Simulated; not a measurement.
I need a ladder of methods at one geometry of C2H6ClSb, SMILES [CH3][SbH][CH2]Cl. Use the program, Python API. Settings (for the species named): MP2, def2-SVP basis, multiplicity 1. The script varies method: mp2, ccsd, ccsd_t.

```yaml
atoms:
  - { symbol: C, position_ang: [-0.8328, 1.2744, 0.0526] }
  - { symbol: Sb, position_ang: [1.1601, 0.6848, -0.2892] }
  - { symbol: C, position_ang: [0.7512, -1.3088, 0.4508] }
  - { symbol: Cl, position_ang: [-0.3552, -2.1247, -0.5456] }
  - { symbol: H, position_ang: [-1.0258, 2.3205, -0.4153] }
  - { symbol: H, position_ang: [-1.0841, 1.3740, 1.1294] }
  - { symbol: H, position_ang: [-1.5550, 0.6092, -0.4365] }
  - { symbol: H, position_ang: [0.8707, 0.2398, -1.9605] }
  - { symbol: H, position_ang: [1.7328, -1.8741, 0.4832] }
  - { symbol: H, position_ang: [0.4212, -1.2462, 1.5339] }
```

`run_methods.py`:
```python
"""One geometry of C2H6ClSb, method by method."""

from dataclasses import dataclass

import dft as az


@dataclass
class Settings:
    basis_set: str = "def2-SVP"


settings = Settings()

geometry_ang = [
    ("C", [-0.8328, 1.2744, 0.0526]),
    ("Sb", [1.1601, 0.6848, -0.2892]),
    ("C", [0.7512, -1.3088, 0.4508]),
    ("Cl", [-0.3552, -2.1247, -0.5456]),
    ("H", [-1.0258, 2.3205, -0.4153]),
    ("H", [-1.0841, 1.374, 1.1294]),
    ("H", [-1.555, 0.6092, -0.4365]),
    ("H", [0.8707, 0.2398, -1.9605]),
    ("H", [1.7328, -1.8741, 0.4832]),
    ("H", [0.4212, -1.2462, 1.5339]),
]
c2h6clsb = az.Crystal.molecule()
for symbol, xyz in geometry_ang:
    c2h6clsb = c2h6clsb.atom(symbol, xyz)

calc = c2h6clsb.calculation().basis(gaussian=settings.basis_set)

methods = ["mp2", "ccsd", "ccsd_t"]
reports = [calc.correlation(m).run(threads=1, backend="cpu").report for m in methods]
print(f"Hartree-Fock reference {reports[0]['reference_energy_ev'] / 27.211386246:.6f} Ha")
best = reports[-1]["free_energy_ev"] - reports[-1]["reference_energy_ev"]
for method, each in zip(methods, reports):
    gained = each["free_energy_ev"] - each["reference_energy_ev"]
    print(f"{method:8s} total {each['free_energy_ev'] / 27.211386246:.6f} Ha  correlation {gained:9.4f} eV  ({100 * gained / best:.1f} % of the last)")
```

Output of `python run_methods.py`:
```text
Hartree-Fock reference -777.734241 Ha
mp2      total -778.285260 Ha  correlation  -14.9940 eV  (88.5 % of the last)
ccsd     total -778.339327 Ha  correlation  -16.4652 eV  (97.2 % of the last)
ccsd_t   total -778.357061 Ha  correlation  -16.9478 eV  (100.0 % of the last)
```

What to keep in mind:
- Total energies depend on the basis set; only differences at equal settings carry meaning.
- The geometry is a force-field or estimated start, not a minimum of this method, and the basis set is short of its limit. A lower total doesn't mark the better method: functionals have no common bound, and MP2 and coupled cluster aren't variational.
- def2 sets replace the cores of elements past krypton by effective core potentials.
- Inner cores stay frozen; a filled d shell under the valence of the heavier atoms is correlated with it.
- Wall time of the script: 19 s on 1 thread of Intel(R) Xeon(R) 6975P-C (Granite Rapids) (shared host), peak memory 0.54 GiB.

(Lines on the test bed's own set-up are left out of the output.)
